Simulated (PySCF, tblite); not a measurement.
# C4H12O3Si: Lewis adducts, NMR shifts, part 2 of 4

tblite 0.8.0 and PySCF 2.14.0. Atoms count from 0. The steps go on from the part before.

### 8 Relaxing the molecule at PBE0-D3(BJ)/ma-def2-SVP

This step treats C4H13O3Si−, `CO[SiH-](C)(OC)OC`.

What the job is given:

```
{"job": {"xc": "PBE0", "basis": "ma-def2-SVP", "d3": "d3bj", "grid": 1, "kind": "geom"}, "charge": -1, "multiplicity": 1}
C     -1.850869    -1.553284     1.520947
O     -1.899292    -0.726012     0.419405
Si    -0.567702     0.012318    -0.300120
C      0.464805    -1.068391    -1.539954
O     -0.005553     1.630797    -0.232220
C     -0.116793     2.495355    -1.284590
O      0.413604    -0.347395     1.102777
C      1.734105     0.010157     1.269103
H     -1.512703    -1.017919     2.413513
H     -2.858616    -1.952527     1.703861
H     -1.164488    -2.391828     1.358425
H      0.922868    -1.925103    -1.050958
H     -0.138147    -1.442922    -2.361445
H      1.265267    -0.471693    -1.971974
H      0.772333     2.440807    -1.934930
H     -0.994079     2.256916    -1.904353
H     -0.208825     3.525905    -0.914283
H      2.020314    -0.163309     2.317750
H      2.402619    -0.588438     0.628572
H      1.901832     1.066580     1.029393
H     -1.652304     0.414672    -1.352998
```

Output:

```text
step   0  E = -674.59924180  max force = 0.029379
step   1  E = -674.60571136  max force = 0.008336
step   2  E = -674.60618565  max force = 0.001860
step   3  E = -674.60631571  max force = 0.001048
step   4  E = -674.60642436  max force = 0.001036
step   5  E = -674.60679049  max force = 0.001400
step   6  E = -674.60722446  max force = 0.002803
step   7  E = -674.60733102  max force = 0.003356
step   8  E = -674.60744264  max force = 0.007696
step   9  E = -674.60808198  max force = 0.004069
step  10  E = -674.60861362  max force = 0.002875
step  11  E = -674.60922244  max force = 0.003962
step  12  E = -674.60989003  max force = 0.002362
step  13  E = -674.61009456  max force = 0.001825
step  14  E = -674.61021210  max force = 0.001754
step  15  E = -674.61025227  max force = 0.001380
step  16  E = -674.61027086  max force = 0.001368
step  17  E = -674.61027975  max force = 0.000603
step  18  E = -674.61027150  max force = 0.000542
step  19  E = -674.61027032  max force = 0.000763
step  20  E = -674.61027005  max force = 0.000401
step  21  E = -674.61026864  max force = 0.000144
optimisation converged
```

It took 6.9 min on 1 thread of Arm Neoverse V2, shared host; peak memory 1.1 GiB.

Relaxation path:

| step | energy from step 0 (eV) | largest force component (eV/Å) |
| --- | --- | --- |
| 0 | 0.0000 | 1.5107 |
| 1 | -0.1760 | 0.4287 |
| 2 | -0.1890 | 0.0956 |
| 3 | -0.1925 | 0.0539 |
| 4 | -0.1954 | 0.0533 |
| 5 | -0.2054 | 0.0720 |
| 6 | -0.2172 | 0.1441 |
| 7 | -0.2201 | 0.1726 |
| 8 | -0.2232 | 0.3957 |
| 9 | -0.2406 | 0.2092 |
| 10 | -0.2550 | 0.1478 |
| 11 | -0.2716 | 0.2037 |
| 12 | -0.2898 | 0.1215 |
| 13 | -0.2953 | 0.0938 |
| 14 | -0.2985 | 0.0902 |
| 15 | -0.2996 | 0.0710 |
| 16 | -0.3001 | 0.0703 |
| 17 | -0.3004 | 0.0310 |
| 18 | -0.3001 | 0.0279 |
| 19 | -0.3001 | 0.0392 |
| 20 | -0.3001 | 0.0206 |
| 21 | -0.3001 | 0.0074 |

Distances of close pairs at the start and the end, largest changes first:

| bond | before (Å) | after (Å) | change (Å) |
| --- | --- | --- | --- |
| Si2–O4 | 1.715 | 1.827 | +0.113 |
| O1–Si2 | 1.684 | 1.791 | +0.107 |
| Si2–H20 | 1.564 | 1.520 | -0.044 |
| Si2–C3 | 1.942 | 1.916 | -0.026 |
| Si2–O6 | 1.749 | 1.728 | -0.021 |
| C0–H10 | 1.096 | 1.116 | +0.020 |
| C3–H12 | 1.086 | 1.103 | +0.017 |
| C5–H15 | 1.100 | 1.117 | +0.017 |

The end geometry stands in the next job.

| at the end point | value |
| --- | --- |
| point group (found at 0.08 Å tolerance) | C1 |
| rotational constants (GHz, main isotopes) | 2.239, 1.261, 0.976 |

### 9 Single point (C₄H₁₃O₃Si−): wB97X-D3(BJ)/ma-def2-SVP

Geometry: PBE0-D3(BJ)/ma-def2-SVP.

What the job is given:

```
{"job": {"kind": "sp", "xc": "wB97X", "basis": "ma-def2-SVP", "d3": "d3bj", "grid": 2}, "charge": -1, "multiplicity": 1}
C     -1.619863    -2.030495     1.259092
O     -1.868136    -0.900354     0.516552
Si    -0.597021     0.175649    -0.141416
C      0.113128    -1.109869    -1.371547
O      0.537643     1.517473    -0.642705
C      0.324622     2.179028    -1.818154
O      0.197774     0.130960     1.392819
C      1.404976     0.711046     1.733298
H     -1.073730    -1.812997     2.200598
H     -2.576844    -2.524700     1.531457
H     -1.017218    -2.794809     0.713777
H      0.703046    -1.856004    -0.811068
H     -0.695388    -1.654448    -1.887130
H      0.780676    -0.661604    -2.124617
H      0.648964     1.602138    -2.719096
H     -0.751590     2.426579    -1.986149
H      0.885595     3.137918    -1.842312
H      1.640408     0.448981     2.784904
H      2.245934     0.359626     1.101787
H      1.391378     1.813288     1.644067
H     -1.745767     1.042607    -0.629643
```

Output:

```text
coarse grid: 17288 points
cycle   1  E = -674.9579028347  dE =  7.637e-01  |g| = 1.098e+00  |ddm| = 4.545e+00
cycle   2  E = -674.9054434553  dE =  5.246e-02  |g| = 1.284e+00  |ddm| = 2.675e+00
cycle   3  E = -675.2082839337  dE = -3.028e-01  |g| = 5.695e-02  |ddm| = 1.342e+00
cycle   4  E = -675.2090543937  dE = -7.705e-04  |g| = 3.205e-02  |ddm| = 1.325e-01
cycle   5  E = -675.2092767398  dE = -2.223e-04  |g| = 9.924e-03  |ddm| = 4.678e-02
cycle   6  E = -675.2092959922  dE = -1.925e-05  |g| = 2.961e-03  |ddm| = 1.869e-02
cycle   7  E = -675.2092980656  dE = -2.073e-06  |g| = 5.383e-04  |ddm| = 6.158e-03
final grid: 160224 points
cycle   8  E = -675.3230024061  dE = -3.341e-05  |g| = 8.554e-03  |ddm| = 4.567e-02
cycle   9  E = -675.3229999633  dE =  2.443e-06  |g| = 9.620e-03  |ddm| = 1.489e-02
cycle  10  E = -675.3230162183  dE = -1.626e-05  |g| = 3.274e-04  |ddm| = 7.623e-03
cycle  11  E = -675.3230162492  dE = -3.089e-08  |g| = 1.951e-04  |ddm| = 9.359e-04
cycle  12  E = -675.3230162591  dE = -9.958e-09  |g| = 4.982e-05  |ddm| = 4.320e-04
converged SCF energy = -675.3230162591
```

It took 15 s on 1 thread of Arm Neoverse V2, shared host; peak memory 1.1 GiB.

### 10 Single point (C₄H₁₃O₃Si−): wB97X-D3(BJ)/ma-def2-SVP in dichloromethane

Geometry: PBE0-D3(BJ)/ma-def2-SVP.

Settings changed since step 9:

```diff
@@ -1,2 +1,2 @@
-{"job": {"kind": "sp", "xc": "wB97X", "basis": "ma-def2-SVP", "d3": "d3bj", "grid": 2}, "charge": -1, "multiplicity": 1}
+{"job": {"kind": "sp", "xc": "wB97X", "basis": "ma-def2-SVP", "d3": "d3bj", "grid": 2, "solvent": "dichloromethane"}, "charge": -1, "multiplicity": 1}
 C     -1.619863    -2.030495     1.259092
```

Output:

```text
final grid: 160224 points
cycle   1  E = -675.3970632992  dE = -2.307e-03  |g| = 2.933e-02  |ddm| = 4.594e-01
cycle   2  E = -675.3972514867  dE = -1.882e-04  |g| = 2.600e-02  |ddm| = 1.115e-01
cycle   3  E = -675.3973834007  dE = -1.319e-04  |g| = 4.695e-03  |ddm| = 2.882e-02
cycle   4  E = -675.3973957985  dE = -1.240e-05  |g| = 2.009e-03  |ddm| = 1.952e-02
cycle   5  E = -675.3973976974  dE = -1.899e-06  |g| = 4.427e-04  |ddm| = 8.336e-03
cycle   6  E = -675.3973977722  dE = -7.482e-08  |g| = 2.216e-04  |ddm| = 1.492e-03
cycle   7  E = -675.3973977874  dE = -1.521e-08  |g| = 6.408e-05  |ddm| = 8.189e-04
cycle   8  E = -675.3973977890  dE = -1.644e-09  |g| = 1.762e-05  |ddm| = 3.018e-04
converged SCF energy = -675.3973977890
```

Wall time 17 s (1 thread of Arm Neoverse V2, shared host); peak memory 1.3 GiB.

### 11 Single point (C4H12O3Si): wB97X-D3(BJ)/ma-def2-SVP in dichloromethane

Geometry: PBE0-D3(BJ)/ma-def2-SVP.

What the job is given:

```
{"job": {"kind": "sp", "xc": "wB97X", "basis": "ma-def2-SVP", "d3": "d3bj", "grid": 2, "solvent": "dichloromethane"}, "charge": 0, "multiplicity": 1}
C     -2.085043    -1.391455     1.090667
O     -1.577847    -0.251639     0.453307
Si    -0.005789     0.018049     0.016338
C      0.520895    -1.113391    -1.363373
O      0.122033     1.607091    -0.422889
C     -0.678416     2.287727    -1.349685
O      0.928920    -0.203552     1.362307
C      2.282789     0.127244     1.504715
H     -1.573555    -1.580298     2.050231
H     -3.155226    -1.233318     1.292781
H     -1.987865    -2.294139     0.459510
H      0.348137    -2.168446    -1.099584
H     -0.041099    -0.899823    -2.286000
H      1.592443    -0.992593    -1.586538
H     -0.540441     1.900007    -2.375925
H     -1.748818     2.216219    -1.090586
H     -0.390849     3.350042    -1.347514
H      2.600315    -0.127629     2.527172
H      2.922054    -0.435940     0.799838
H      2.454811     1.205628     1.344958
```

Output:

```text
final grid: 154848 points
cycle   1  E = -674.7319917444  dE = -7.571e-04  |g| = 1.621e-02  |ddm| = 3.360e-01
cycle   2  E = -674.7320436583  dE = -5.191e-05  |g| = 1.413e-02  |ddm| = 5.672e-02
cycle   3  E = -674.7320808861  dE = -3.723e-05  |g| = 2.381e-03  |ddm| = 1.529e-02
cycle   4  E = -674.7320841138  dE = -3.228e-06  |g| = 6.929e-04  |ddm| = 1.067e-02
cycle   5  E = -674.7320843660  dE = -2.522e-07  |g| = 1.795e-04  |ddm| = 2.689e-03
cycle   6  E = -674.7320843790  dE = -1.303e-08  |g| = 4.445e-05  |ddm| = 7.380e-04
cycle   7  E = -674.7320843803  dE = -1.274e-09  |g| = 1.101e-05  |ddm| = 4.083e-04
converged SCF energy = -674.7320843803
```

It took 14 s on 1 thread of Arm Neoverse V2, shared host; peak memory 1.3 GiB.

### 12 Optimising the geometry with GFN2-xTB

This step treats C4H12FO3Si−, `CO[Si-](C)(F)(OC)OC`.

What the job is given:

```
{"job": {"kind": "relax", "xc": "GFN2-xTB", "basis": "xTB"}, "charge": -1, "multiplicity": 1}
C     -2.068800    -1.397600     1.085400
O     -1.588600    -0.243000     0.430300
Si     0.011700     0.010400     0.019500
C      0.518400    -1.098800    -1.384000
O      0.118800     1.603300    -0.411600
C     -0.689400     2.286000    -1.358500
O      0.929300    -0.197700     1.351300
C      2.294200     0.136300     1.509700
H     -1.564500    -1.587100     2.049000
H     -3.164600    -1.236000     1.298100
H     -1.994800    -2.298100     0.452600
H      0.339700    -2.175200    -1.099700
H     -0.052300    -0.897500    -2.269400
H      1.599900    -0.994500    -1.595400
H     -0.547900     1.916900    -2.375400
H     -1.755200     2.218100    -1.069600
H     -0.389600     3.356200    -1.344500
H      2.596800    -0.139100     2.523700
H      2.920000    -0.430100     0.808200
H      2.464100     1.208500     1.353800
F     -1.229800     0.186800    -1.246400
```

Output:

```text
step      E/eV     max force
  0    -912.82246    9.337
  1    -914.65124    3.110
  2    -915.24798    1.984
  3    -915.67409    1.085
  4    -915.84740    0.798
  5    -915.97648    0.813
  6    -916.08753    0.796
  7    -916.18282    0.560
  8    -916.23880    0.470
  9    -916.28294    0.702
 10    -916.33332    0.746
 11    -916.37650    0.477
 12    -916.40736    0.354
 13    -916.43149    0.321
 14    -916.45203    0.353
 15    -916.46508    0.253
 16    -916.47254    0.160
 17    -916.47744    0.185
 18    -916.48310    0.194
 19    -916.49093    0.272
 20    -916.49997    0.267
 21    -916.50744    0.202
 22    -916.51358    0.173
 23    -916.51969    0.201
 24    -916.52574    0.210
 25    -916.53159    0.159
 26    -916.53690    0.155
 27    -916.54261    0.204
 28    -916.55107    0.281
 29    -916.56291    0.284
 30    -916.57388    0.222
 31    -916.58148    0.220
 32    -916.58650    0.177
 33    -916.58993    0.136
 34    -916.59319    0.134
 35    -916.59611    0.113
 36    -916.59899    0.123
 37    -916.60249    0.132
 38    -916.60657    0.157
 39    -916.61030    0.136
 40    -916.61361    0.141
 41    -916.61718    0.149
 42    -916.62139    0.179
 43    -916.62711    0.206
 44    -916.63404    0.243
 45    -916.64158    0.173
 46    -916.64796    0.181
 47    -916.65315    0.179
 48    -916.65717    0.152
 49    -916.66239    0.185
 50    -916.66737    0.161
 51    -916.67172    0.189
 52    -916.67565    0.210
 53    -916.68030    0.179
 54    -916.68438    0.154
 55    -916.68733    0.099
 56    -916.68901    0.086
 57    -916.69039    0.083
 58    -916.69195    0.093
 59    -916.69422    0.126
 60    -916.69679    0.159
 61    -916.69942    0.141
 62    -916.70176    0.096
 63    -916.70410    0.098
 64    -916.70637    0.110
 65    -916.70833    0.101
 66    -916.70997    0.080
 67    -916.71156    0.101
 68    -916.71324    0.109
 69    -916.71487    0.094
 70    -916.71613    0.065
 71    -916.71697    0.062
 72    -916.71762    0.055
 73    -916.71818    0.051
 74    -916.71873    0.059
 75    -916.71941    0.064
 76    -916.72031    0.086
 77    -916.72145    0.105
 78    -916.72289    0.100
 79    -916.72458    0.079
 80    -916.72629    0.078
 81    -916.72786    0.085
 82    -916.72955    0.113
 83    -916.73158    0.126
 84    -916.73457    0.147
 85    -916.73807    0.162
 86    -916.74321    0.170
 87    -916.74733    0.134
 88    -916.75129    0.105
 89    -916.75399    0.149
 90    -916.75682    0.112
 91    -916.75882    0.165
 92    -916.76076    0.090
 93    -916.76224    0.076
 94    -916.76345    0.058
 95    -916.76417    0.057
 96    -916.76462    0.080
 97    -916.76491    0.046
 98    -916.76515    0.041
 99    -916.76534    0.034
100    -916.76553    0.035
101    -916.76584    0.040
102    -916.76616    0.041
103    -916.76650    0.035
104    -916.76684    0.044
105    -916.76714    0.038
106    -916.76739    0.036
107    -916.76756    0.027
108    -916.76768    0.030
109    -916.76784    0.041
110    -916.76808    0.047
111    -916.76843    0.056
112    -916.76878    0.043
113    -916.76903    0.025
114    -916.76919    0.027
115    -916.76933    0.034
116    -916.76949    0.031
117    -916.76962    0.032
118    -916.76973    0.024
119    -916.76987    0.029
120    -916.77007    0.035
121    -916.77031    0.032
122    -916.77057    0.038
123    -916.77081    0.039
124    -916.77109    0.037
125    -916.77146    0.046
126    -916.77193    0.041
127    -916.77245    0.050
128    -916.77294    0.047
129    -916.77342    0.046
130    -916.77321    0.112
131    -916.77419    0.046
132    -916.77446    0.039
133    -916.77489    0.028
134    -916.77501    0.029
135    -916.77525    0.030
136    -916.77544    0.026
137    -916.77570    0.036
138    -916.77603    0.046
139    -916.77643    0.051
140    -916.77685    0.058
141    -916.77727    0.066
142    -916.77794    0.054
143    -916.77889    0.055
144    -916.77985    0.050
145    -916.78089    0.060
146    -916.78174    0.062
147    -916.78242    0.098
148    -916.78198    0.119
149    -916.78347    0.057
150    -916.78390    0.047
151    -916.78442    0.072
152    -916.78471    0.041
153    -916.78496    0.030
154    -916.78524    0.037
155    -916.78540    0.046
156    -916.78555    0.044
157    -916.78568    0.038
158    -916.78586    0.038
159    -916.78606    0.040
160    -916.78628    0.039
161    -916.78653    0.038
162    -916.78682    0.031
163    -916.78702    0.042
164    -916.78708    0.070
165    -916.78736    0.023
166    -916.78746    0.017
167    -916.78761    0.016
168    -916.78766    0.014
169    -916.78772    0.013
170    -916.78775    0.010
171    -916.78777    0.010
172    -916.78779    0.009
173    -916.78781    0.008
```

Along the way: (not every step is listed)

| step | energy from step 0 (eV) | largest force (eV/Å) |
| --- | --- | --- |
| 0 | 0.0000 | 9.3366 |
| 1 | -1.8288 | 3.1097 |
| 2 | -2.4255 | 1.9840 |
| 3 | -2.8516 | 1.0851 |
| 4 | -3.0249 | 0.7985 |
| 5 | -3.1540 | 0.8132 |
| 6 | -3.2651 | 0.7962 |
| 7 | -3.3604 | 0.5600 |
| 8 | -3.4163 | 0.4700 |
| 24 | -3.7033 | 0.2100 |
| 40 | -3.7912 | 0.1412 |
| 56 | -3.8666 | 0.0856 |
| 72 | -3.8952 | 0.0552 |
| 88 | -3.9288 | 0.1054 |
| 104 | -3.9444 | 0.0441 |
| 120 | -3.9476 | 0.0352 |
| 136 | -3.9530 | 0.0263 |
| 152 | -3.9623 | 0.0414 |
| 168 | -3.9652 | 0.0139 |
| 169 | -3.9653 | 0.0134 |
| 170 | -3.9653 | 0.0103 |
| 171 | -3.9653 | 0.0100 |
| 172 | -3.9653 | 0.0094 |
| 173 | -3.9654 | 0.0081 |

Distances of close pairs at the start and the end, largest changes first:

| bond | before (Å) | after (Å) | change (Å) |
| --- | --- | --- | --- |
| Si2–O6 | 1.631 | 1.756 | +0.125 |
| Si2–C3 | 1.859 | 1.935 | +0.076 |
| C3–H11 | 1.128 | 1.086 | -0.041 |
| O4–C5 | 1.420 | 1.381 | -0.039 |
| O6–C7 | 1.414 | 1.377 | -0.037 |
| C0–O1 | 1.412 | 1.378 | -0.034 |
| C0–H9 | 1.128 | 1.098 | -0.030 |
| Si2–O4 | 1.654 | 1.682 | +0.029 |

The next job starts from the end point, and lists it.

### 13 Infrared spectrum with GFN2-xTB

What the job is given:

```
{"job": {"kind": "ir", "xc": "GFN2-xTB", "basis": "xTB"}, "charge": -1, "multiplicity": 1}
C     -1.916478    -1.397103     1.481171
O     -1.851403    -0.723690     0.280495
Si    -0.463881    -0.074798    -0.379520
C      0.636342    -1.146943    -1.555697
O     -0.052794     1.550140    -0.233691
C     -0.321026     2.523333    -1.175972
O      0.454521    -0.424638     1.075255
C      1.767099    -0.054579     1.263506
H     -1.601824    -0.764093     2.315693
H     -2.955380    -1.714123     1.639844
H     -1.270198    -2.281223     1.476608
H      1.158029    -1.933160    -1.017415
H      0.048002    -1.611509    -2.339274
H      1.385940    -0.524743    -2.038649
H      0.192898     2.310976    -2.121369
H     -1.390694     2.593727    -1.389546
H      0.034173     3.486919    -0.787974
H      2.043526    -0.242819     2.311209
H      2.449772    -0.632163     0.619467
H      1.922245     1.008339     1.044463
F     -1.521513     0.280080    -1.741357
```

Output:

```text
mode    cm-1     km/mol
  1      50.7      0.40
  2      53.9      5.00
  3      67.6      2.78
  4      91.5      0.17
  5      96.0      0.18
  6     109.4      0.12
  7     134.9      4.71
  8     144.4      1.26
  9     173.7      1.52
 10     191.4      3.65
 11     225.5      0.90
 12     276.8      3.10
 13     291.9      2.28
 14     333.3      6.57
 15     360.3     32.82
 16     365.4     60.99
 17     429.3      1.16
 18     432.9     20.12
 19     569.4    350.69
 20     577.3     85.40
 21     695.8    144.23
 22     733.5    207.71
 23     820.5    283.67
 24     846.0     92.77
 25    1102.9    169.31
 26    1125.0    302.14
 27    1144.4     52.82
 28    1147.8      2.27
 29    1148.9     18.87
 30    1149.8     18.48
 31    1166.5      6.66
 32    1170.1     17.53
 33    1172.3     12.61
 34    1369.1      6.09
 35    1410.7      6.55
 36    1415.5      7.94
 37    1418.6      9.05
 38    1481.5      1.20
 39    1489.6      1.61
 40    1495.6      3.10
 41    1510.0      0.27
 42    1513.3      0.30
 43    1514.4      1.22
 44    1530.3      0.64
 45    1532.9      1.65
 46    2809.0    119.31
 47    2851.8    131.56
 48    2872.7    118.05
 49    2875.4    139.80
 50    2888.4     91.91
 51    2894.4     72.58
 52    2898.2     90.99
 53    2929.8     85.03
 54    2939.2     61.60
 55    3012.9    113.90
 56    3024.4     80.41
 57    3051.0     53.22
ZPE 425.439  H(298)-E 464.666  G(298)-E 323.198 kJ/mol  S 474.49 J/(mol K)
```

Which atoms move in the most intense modes:

| cm⁻¹ | km/mol | atoms |
| --- | --- | --- |
| 569 | 350.7 | Si2 48 %, O6 29 % |
| 696 | 144.2 | Si2 34 %, O4 18 %, H13 18 % |
| 734 | 207.7 | Si2 45 %, C3 23 %, O1 12 % |
| 820 | 283.7 | H13 31 %, Si2 27 %, H12 14 %, C3 12 % |
| 1103 | 169.3 | C7 38 %, O6 34 % |
| 1125 | 302.1 | O4 33 %, C5 29 % |
| 2852 | 131.6 | H17 77 %, H19 10 % |
| 2875 | 139.8 | H9 83 % |

### 14 Geometry optimisation at PBE0-D3(BJ)/ma-def2-SVP

This step treats C₄H₁₂FO₃Si−, `CO[Si-](C)(F)(OC)OC`.

Settings changed since step 13:

```diff
@@ -1,2 +1,2 @@
-{"job": {"kind": "ir", "xc": "GFN2-xTB", "basis": "xTB"}, "charge": -1, "multiplicity": 1}
+{"job": {"xc": "PBE0", "basis": "ma-def2-SVP", "d3": "d3bj", "grid": 1, "kind": "geom"}, "charge": -1, "multiplicity": 1}
 C     -1.916478    -1.397103     1.481171
```

Output:

```text
step   0  E = -773.76944548  max force = 0.026697
step   1  E = -773.77471864  max force = 0.006863
step   2  E = -773.77508217  max force = 0.002043
step   3  E = -773.77516177  max force = 0.000872
step   4  E = -773.77523184  max force = 0.000932
step   5  E = -773.77538332  max force = 0.000930
step   6  E = -773.77544479  max force = 0.000385
step   7  E = -773.77555331  max force = 0.000743
step   8  E = -773.77558197  max force = 0.000643
step   9  E = -773.77561781  max force = 0.000524
step  10  E = -773.77563016  max force = 0.000100
optimisation converged
```

It took 4.2 min on 1 thread of Arm Neoverse V2, shared host; peak memory 1.1 GiB.

Along the way:

| step | energy from step 0 (eV) | largest force component (eV/Å) |
| --- | --- | --- |
| 0 | 0.0000 | 1.3728 |
| 1 | -0.1435 | 0.3529 |
| 2 | -0.1534 | 0.1051 |
| 3 | -0.1555 | 0.0448 |
| 4 | -0.1575 | 0.0479 |
| 5 | -0.1616 | 0.0478 |
| 6 | -0.1632 | 0.0198 |
| 7 | -0.1662 | 0.0382 |
| 8 | -0.1670 | 0.0331 |
| 9 | -0.1680 | 0.0269 |
| 10 | -0.1683 | 0.0051 |

Close pairs (by a distance rule), those that changed most:

| bond | before (Å) | after (Å) | change (Å) |
| --- | --- | --- | --- |
| O1–Si2 | 1.668 | 1.710 | +0.043 |
| Si2–O4 | 1.682 | 1.723 | +0.040 |
| Si2–C3 | 1.935 | 1.906 | -0.028 |
| Si2–O6 | 1.756 | 1.781 | +0.025 |
| C3–H12 | 1.084 | 1.102 | +0.018 |
| Si2–F20 | 1.760 | 1.745 | -0.016 |
| C3–H13 | 1.087 | 1.103 | +0.016 |
| C3–H11 | 1.086 | 1.101 | +0.015 |

The end geometry stands in the next job.

| at the end point | value |
| --- | --- |
| point group (found at 0.08 Å tolerance) | C1 |
| rotational constants (GHz, main isotopes) | 1.474, 1.236, 1.003 |

[end of part 2 of 4]
